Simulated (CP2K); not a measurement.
**C4H5B (SMILES BC(=C)C#C): a first try and a second**

Wanted: energy and forces of C4H5B, GFN1-xTB.

Program for the calculation: CP2K 2026.2.

## Step 1: The structure to begin with

C4H5B has 10 atoms, charge 0, and is taken as a singlet. SMILES: `BC(=C)C#C`. The coordinates come from a GFN2-xTB relaxation. This is one conformer, not always the lowest.

Bond lengths: B1–C2 1.552 Å, C2–C3 1.346 Å, C2–C4 1.421 Å, C4–C5 1.201 Å, B1–H6 1.169 Å, B1–H7 1.169 Å, C3–H8 1.077 Å, C3–H9 1.080 Å, C5–H10 1.049 Å. Some angles: B1–C2–C3 122.6°, B1–C2–C4 118.9°, C3–C2–C4 118.6°, C2–C4–C5 178.6°, C2–B1–H6 119.1°, C2–B1–H7 120.4°, C2–C3–H8 121.0°, C2–C3–H9 122.4°, C4–C5–H10 179.1°, H6–B1–H7 120.5°.

## Step 2: Try one

Input file gas.inp:

```
&FORCE_EVAL
  METHOD Quickstep
  &DFT
    &QS
      METHOD DFT
      EPS_DEFAULT 1.0E-10
      &XTB
        GFN_TYPE TBLITE
        &TBLITE
          METHOD GFN2
        &END TBLITE
        CHECK_ATOMIC_CHARGES F
      &END XTB
    &END QS
    &POISSON
      PERIODIC NONE
      POISSON_SOLVER ANALYTIC
    &END POISSON
    # self-consistent field
    &SCF
      SCF_GUESS ATOMIC
      EPS_SCF 1.0E-06
      MAX_SCF 150
      ADDED_MOS 4
      &DIAGONALIZATION
        ALGORITHM STANDARD
      &END DIAGONALIZATION
      &MIXING
        METHOD DIRECT_P_MIXING
        ALPHA 0.4
      &END MIXING
      &SMEAR ON
        METHOD FERMI_DIRAC
        ELECTRONIC_TEMPERATURE [K] 300
      &END SMEAR
    &END SCF
    # extra output
    &PRINT
      &MOMENTS
        PERIODIC F
        REFERENCE COM
        MAX_MOMENT 1
      &END MOMENTS
      &MO ON
        ENERGIES T
        OCCUPATION_NUMBERS T
        NDIGITS 6
        &EACH
          QS_SCF 0
        &END EACH
        ADD_LAST NUMERIC
      &END MO
      &HIRSHFELD OFF
      &END HIRSHFELD
    &END PRINT
  &END DFT
  # atoms, cell and kinds
  &SUBSYS
    &CELL
      ABC 17.3 13.2 16
      PERIODIC NONE
    &END CELL
    &COORD
      B     -1.555690     0.010560    -0.490660
      C     -0.159610    -0.052180     0.184100
      C      0.002480    -0.344330     1.487600
      C      0.994500     0.209740    -0.602350
      C      1.955050     0.422310    -1.291210
      H     -2.507830    -0.204710     0.152370
      H     -1.652790     0.269160    -1.626360
      H     -0.845260    -0.548550     2.120420
      H      0.975490    -0.385570     1.954920
      H      2.793650     0.623570    -1.888830
    &END COORD
    &TOPOLOGY
      &CENTER_COORDINATES
      &END CENTER_COORDINATES
    &END TOPOLOGY
  &END SUBSYS
  # extra output
  &PRINT
    &FORCES ON
    &END FORCES
  &END PRINT
&END FORCE_EVAL

&GLOBAL
  PROJECT_NAME gas
  RUN_TYPE ENERGY_FORCE
  PRINT_LEVEL MEDIUM
&END GLOBAL
```

Started as:

```sh
$ OMP_NUM_THREADS=1 cp2k.psmp -i gas.inp -o gas.out
```

The log of the run:

```text
*******************************************************************************
 *   ___                                                                       *
 *  /   \                                                                      *
 * [ABORT]                                                                     *
 *  \___/                    invalid value for enumeration:DFT                 *
 *    |                                                                        *
 *  O/|                                                                        *
 * /| |                                                                        *
 * / \                                     input/input_enumeration_types.F:215 *
 *******************************************************************************

 ===== Routine Calling Stack =====

            6 val_create_parsing
            5 section_vals_parse
            4 section_vals_parse
            3 section_vals_parse
            2 section_vals_parse
            1 read_input

Program received signal SIGABRT: Process abort signal.

Backtrace for this error:
#0  0x4f5413a5f957 in ???
#1  0x4f5434314cac in __pthread_kill_implementation
#2  0x4f54342bbfb7 in raise
#3  0x4f54342a5d37 in abort
#4  0x4f5414132d83 in ???
#5  0x4f5414134297 in ???
#6  0x4f5414134497 in ???
#7  0x4f541429226f in ???
#8  0x4f54142a183b in ???
#9  0x4f54142a367b in ???
#10  0x4f54142a38f7 in ???
#11  0x4f54142a38f7 in ???
#12  0x4f54142a38f7 in ???
#13  0x4f5413b79807 in ???
#14  0x4f54143e4e8b in ???
#15  0x4f54143e9d0b in ???
#16  0x4f5413b00db3 in ???
#17  0x4f5413afef13 in ???
#18  0x4f54342a6573 in __libc_start_call_main
#19  0x4f54342a6657 in __libc_start_main_impl
#20  0x4f5413aff06f in ???
#21  0xffffffffffffffff in ???
```

Wall time 0.2 s (1 thread of Arm Neoverse V1, shared host).

## Step 3: Reading the log

The input was rejected.

The telling line is `\___/                    invalid value for enumeration:DFT`. The cause is that the keyword for the method is given a word that it doesn't take. 

## Step 4: Try two

Input file job.py:

```python
import numpy as np
from ase import Atoms
from ase.calculators.cp2k import CP2K

atoms = Atoms(['B', 'C', 'C', 'C', 'C', 'H', 'H', 'H', 'H', 'H'],
              positions=[(-1.555690, 0.010560, -0.490660),
                         (-0.159610, -0.052180, 0.184100),
                         (0.002480, -0.344330, 1.487600),
                         (0.994500, 0.209740, -0.602350),
                         (1.955050, 0.422310, -1.291210),
                         (-2.507830, -0.204710, 0.152370),
                         (-1.652790, 0.269160, -1.626360),
                         (-0.845260, -0.548550, 2.120420),
                         (0.975490, -0.385570, 1.954920),
                         (2.793650, 0.623570, -1.888830)])
atoms.set_cell([13.3, 9.2, 12.0])
atoms.center()
cp2k_input = """
&FORCE_EVAL
  METHOD QUICKSTEP
  &DFT
    ! Quickstep
    &QS
      METHOD XTB
      EPS_DEFAULT 1.0E-10
      &XTB
        GFN_TYPE TBLITE
        &TBLITE
          METHOD GFN1
        &END TBLITE
        CHECK_ATOMIC_CHARGES F
      &END XTB
    &END QS
    ! isolated system
    &POISSON
      PERIODIC NONE
      POISSON_SOLVER ANALYTIC
    &END POISSON
    ! SCF settings
    &SCF
      SCF_GUESS ATOMIC
      EPS_SCF 1.0E-07
      MAX_SCF 150
      ADDED_MOS 2
      &DIAGONALIZATION
        ALGORITHM STANDARD
      &END DIAGONALIZATION
      &MIXING
        METHOD DIRECT_P_MIXING
        ALPHA 0.4
      &END MIXING
      &SMEAR ON
        METHOD FERMI_DIRAC
        ELECTRONIC_TEMPERATURE [K] 300
      &END SMEAR
    &END SCF
    &PRINT
      &MOMENTS
        PERIODIC F
        REFERENCE COM
        MAX_MOMENT 1
      &END MOMENTS
      &MO ON
        ENERGIES T
        OCCUPATION_NUMBERS T
        NDIGITS 6
        &EACH
          QS_SCF 0
        &END EACH
        ADD_LAST NUMERIC
      &END MO
      &HIRSHFELD OFF
      &END HIRSHFELD
    &END PRINT
  &END DFT
  ! structure
  &SUBSYS
  &END SUBSYS
&END FORCE_EVAL
"""
calculator = CP2K(command="cp2k.psmp -s", label="run", inp=cp2k_input, basis_set=None, basis_set_file=None, potential_file=None, pseudo_potential=None, xc=None, cutoff=None, max_scf=None, charge=None, uks=False,
            force_eval_method=None, print_level="LOW", poisson_solver=None, stress_tensor=False)
atoms.calc = calculator
e = atoms.get_potential_energy()
f = atoms.get_forces()
print(f"energy = {e:.6f} eV")
print("forces (eV/angstrom):")
for s, v in zip(atoms.get_chemical_symbols(), f):
    print(f"{s:2s} {v[0]:10.5f} {v[1]:10.5f} {v[2]:10.5f}")
```

Started as:

```sh
$ OMP_NUM_THREADS=1 python job.py
```

The log of the run:

```text
energy = -337.735703 eV
forces (eV/angstrom):
B     0.48672   -0.03081    0.26420
C    -0.17479    0.00579   -0.04771
C    -0.08636    0.01641   -0.07009
C    -0.03218   -0.01641   -0.03160
C    -0.02985    0.02195    0.01046
H    -0.33294   -0.06702    0.19091
H    -0.05411    0.07421   -0.32997
H    -0.09700   -0.03807    0.12463
H     0.05794   -0.01472    0.07136
H     0.26257    0.04866   -0.18218
```

run.out:

```text
CP2K| version string:                                       CP2K version 2026.2
 CP2K| Input file name                                                   run.inp

 GLOBAL| Basis set file name                                           BASIS_SET
 GLOBAL| Potential file name                                           POTENTIAL
 GLOBAL| Coordinate file name                                      __STD_INPUT__
 GLOBAL| Method name                                                        CP2K
 GLOBAL| Project name                                                        run
 GLOBAL| Run type                                                   ENERGY_FORCE
 GLOBAL| FFT library                                                       FFTW3
 GLOBAL| Diagonalization library                                       ScaLAPACK
 GLOBAL| Global print level                                                  LOW
 GLOBAL| Total number of message passing processes                             1
 GLOBAL| Number of threads for this process                                    1
 GLOBAL| CPU model name                                                  UNKNOWN

 GENERATE|  Preliminary Number of Bonds generated:                             0
 GENERATE|  Achieved consistency in connectivity generation.

 *** WARNING in qs_kind_types.F:2330 :: Information provided in the input ***
[... 5 lines left out ...]
 *** WARNING in qs_kind_types.F:2330 :: Information provided in the input ***
[... 74 lines left out ...]
  *** SCF run converged in    12 steps ***
[... 2 lines left out ...]
  Repulsive potential energy:                                   0.28037697624740
[... 1 line left out ...]
  Self-consistent dispersion energy:                            0.00000000000000
[... 2 lines left out ...]
  Electronic entropic energy:                                  -0.00000000000000
[... 2 lines left out ...]
  Total energy:                                               -12.41155924010021
[... 2 lines left out ...]
 TB_DIPOLE| Dipole type                                             non-periodic
[... 1 line left out ...]
 TB_DIPOLE| Moment [a.u.]          -0.00935632      -0.06424467       0.28029640
[... 1 line left out ...]
 TB_DIPOLE| Derivative [a.u.]       0.00000000       0.00000000       0.00000000
[... 39 lines left out ...]
 -------------------------------------------------------------------------------
```

Run time: 0.78 s. Hardware: 1 thread of Arm Neoverse V1, shared host.

## Step 5: Outcome

Level: GFN1-xTB.

| quantity | value |
| --- | --- |
| total energy | -12.41156 Eh |
| dipole moment (from atomic charges alone) | 0.73 D |
| HOMO energy | -11.82 eV |
| LUMO energy | -8.76 eV |
| HOMO–LUMO gap | 3.07 eV |
